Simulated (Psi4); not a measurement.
# TlI (SMILES [I][Tl]) at CCSD/def2-TZVPP (core potential)

Aim: the vertical ionisation energy of TlI at CCSD/def2-TZVPP (core potential), from 2 runs. 

Program for the calculation: Psi4 1.11.

1 further run of the same task is left out (set aside as unsound or not needed).

**1. The system as given**

TlI has 2 atoms, charge 0, and is taken as a singlet. As SMILES, `[I][Tl]`. Geometry: relaxed at PBE0-D4/def2-TZVP.

Bond lengths: I1–Tl2 2.841 Å.

**2. A single-point energy at CCSD/def2-TZVPP (core potential)**

input.inp

```
memory 2200 mb

molecule m {
  0 1
  I      0.000000     0.000000    -0.008400
  Tl     0.000000     0.000000     2.832460
  units angstrom
  symmetry c1
  no_reorient
  no_com
}

set {
  basis def2-TZVPP
  puream true
  e_convergence 1e-09
  d_convergence 1e-08
  scf_type pk
  num_frozen_docc 8
}

e, wfn = energy("ccsd", return_wfn=True)
```

Run with:

```bash
$ psi4 -n 1 input.inp input.out
```

input.out:

```text
[...]
    !!!  WARNING: ECP capability is in beta. Please check occupations closely.  !!!
[...]
  Running in c1 symmetry.
[...]
  Nuclear repulsion =   97.793638405887648
[...]
  Multiplicity = 1
[...]
  Nalpha       = 23
  Nbeta        = 23
[...]
    Number of basis functions: 100
[...]
   @RHF iter   1:  -468.07612160285669   -3.76553e+00   6.70424e-03 DIIS/ADIIS
[...]
   @RHF iter  12:  -468.26602389004745   -1.19371e-12   1.89097e-09 DIIS
[...]
    Orbital Energies [Eh]
    ---------------------
    Doubly Occupied:
       1A     -7.684742     2A     -5.677241     3A     -5.534375
       4A     -5.532101     5A     -5.532101     6A     -3.503940
       7A     -3.503940     8A     -3.498959     9A     -2.228963
      10A     -2.227714    11A     -2.227714    12A     -2.225192
      13A     -2.225192    14A     -0.889143    15A     -0.879484
      16A     -0.879484    17A     -0.874200    18A     -0.874200
      19A     -0.824639    20A     -0.498379    21A     -0.340256
      22A     -0.340256    23A     -0.323890
[...]
  @RHF Final Energy:  -468.26602389004745
   => Energetics <=
    Nuclear Repulsion Energy =             97.7936384058876484
    One-Electron Energy =               -1015.4671164739470441
    Two-Electron Energy =                 449.4074541780119034
    Total Energy =                       -468.2660238900474496
[...]
 Multipole Moments:
 ------------------------------------------------------------------------------------
     Multipole            Electronic (a.u.)      Nuclear  (a.u.)        Total (a.u.)
 ------------------------------------------------------------------------------------
 L = 1.  Multiply by 2.5417464519 to convert [e a0] to [Debye]
 Dipole X            :         -0.0000000            0.0000000           -0.0000000
 Dipole Y            :          0.0000000            0.0000000            0.0000000
 Dipole Z            :       -110.0572454          112.0072044            1.9499590
 Magnitude           :                                                    1.9499590
[...]
      * MP2 total energy                      = -469.121990294906823
[...]
      * CCSD total energy                     = -469.064776910661692
[...]
```

Run time: 51 s. Hardware: 1 thread of AMD EPYC 7R43 (Zen 3), shared host; peak memory 0.79 GiB.

**3. The doublet cation**

calc.inp

```
memory 2200 mb

molecule mol {
  1 2
  I      0.00000000     0.00000000    -0.01587370
  Tl     0.00000000     0.00000000     5.35257366
  units bohr
  symmetry c1
  no_reorient
  no_com
}

set {
  basis def2-TZVPP
  reference uhf
  puream true
  e_convergence 1e-09
  d_convergence 1e-08
  scf_type pk
  num_frozen_docc 8
  maxiter 100
}

result = energy("ccsd")
print_variables()
```

Run with:

```bash
$ psi4 -n 1 calc.inp calc.out
```

calc.out:

```text
[...]
    !!!  WARNING: ECP capability is in beta. Please check occupations closely.  !!!
[...]
  Running in c1 symmetry.
[...]
  Nuclear repulsion =   97.793638419880111
[...]
  Multiplicity = 2
[...]
  Nalpha       = 23
  Nbeta        = 22
[...]
    Number of basis functions: 100
[...]
   @UHF iter   1:  -467.79942437394533   -3.48912e+00   5.93698e-03 ADIIS/DIIS
[...]
   @UHF iter  20:  -467.97445270938022   -9.73898e-10   9.77740e-09 DIIS
[...]
   @S^2 Observed:                7.895371580E-01
[...]
    Orbital Energies [Eh]
    ---------------------
    Alpha Occupied:
       1A     -7.946515     2A     -5.903662     3A     -5.808361
       4A     -5.787179     5A     -5.787179     6A     -3.729399
       7A     -3.728236     8A     -3.728236     9A     -2.499862
      10A     -2.493436    11A     -2.493436    12A     -2.475907
      13A     -2.475907    14A     -1.137309    15A     -1.102663
      16A     -1.102663    17A     -1.101297    18A     -1.101297
      19A     -1.081027    20A     -0.736383    21A     -0.593302
      22A     -0.578774    23A     -0.578774
    Alpha Virtual:
      24A     -0.166801    25A     -0.166801    26A     -0.115657
[...]
  @UHF Final Energy:  -467.97445270938022
   => Energetics <=
    Nuclear Repulsion Energy =             97.7936384198801107
    One-Electron Energy =               -1004.4225467313931404
    Two-Electron Energy =                 438.6544556021327708
    Total Energy =                       -467.9744527093802162
  UHF NO Occupations:
  HONO-2 :   21  A 1.9977143
  HONO-1 :   22  A 1.9838133
[...]
 Multipole Moments:
 ------------------------------------------------------------------------------------
     Multipole            Electronic (a.u.)      Nuclear  (a.u.)        Total (a.u.)
 ------------------------------------------------------------------------------------
 L = 1.  Multiply by 2.5417464519 to convert [e a0] to [Debye]
 Dipole X            :         -0.0000016            0.0000000           -0.0000016
 Dipole Y            :         -0.0000016            0.0000000           -0.0000016
 Dipole Z            :       -107.6209722          112.0072044            4.3862322
 Magnitude           :                                                    4.3862322
[...]
      * MP2 total energy                      = -468.793433571741957
[...]
      * CCSD total energy                     = -468.744374256796618
[...]
```

It took 2.1 min on 1 thread of AMD EPYC 7R43 (Zen 3), shared host; peak memory 0.8 GiB.

**4. Summary of results**

Level: CCSD/def2-TZVPP (core potential), 8 core orbitals frozen.

| quantity | value |
| --- | --- |
| singlet TlI: total energy | -469.06478 Eh |
| singlet TlI: HOMO energy (Hartree–Fock orbitals) | -8.81 eV |
| singlet TlI: LUMO energy (Hartree–Fock orbitals) | 0.29 eV |
| singlet TlI: HOMO–LUMO gap (Hartree–Fock orbitals) | 9.10 eV |
| singlet TlI: correlation energy (8 core orbitals frozen) | -798.8 mEh |
| singlet TlI: T1 diagnostic | 0.011 |
| doublet cation: total energy | -468.74437 Eh |
| doublet cation: HOMO energy (Hartree–Fock orbitals) (highest over α and β) | -15.36 eV |
| doublet cation: LUMO energy (Hartree–Fock orbitals) (lowest over α and β) | -7.14 eV |
| doublet cation: correlation energy (8 core orbitals frozen) | -769.9 mEh |
| doublet cation: ⟨S²⟩ of the reference determinant | 0.790 |
| doublet cation: T1 diagnostic | 0.017 |
| vertical ionisation energy (to the doublet cation) | 8.719 eV |

What this shows: Removing an electron at fixed nuclei costs 8.72 eV (201 kcal/mol).
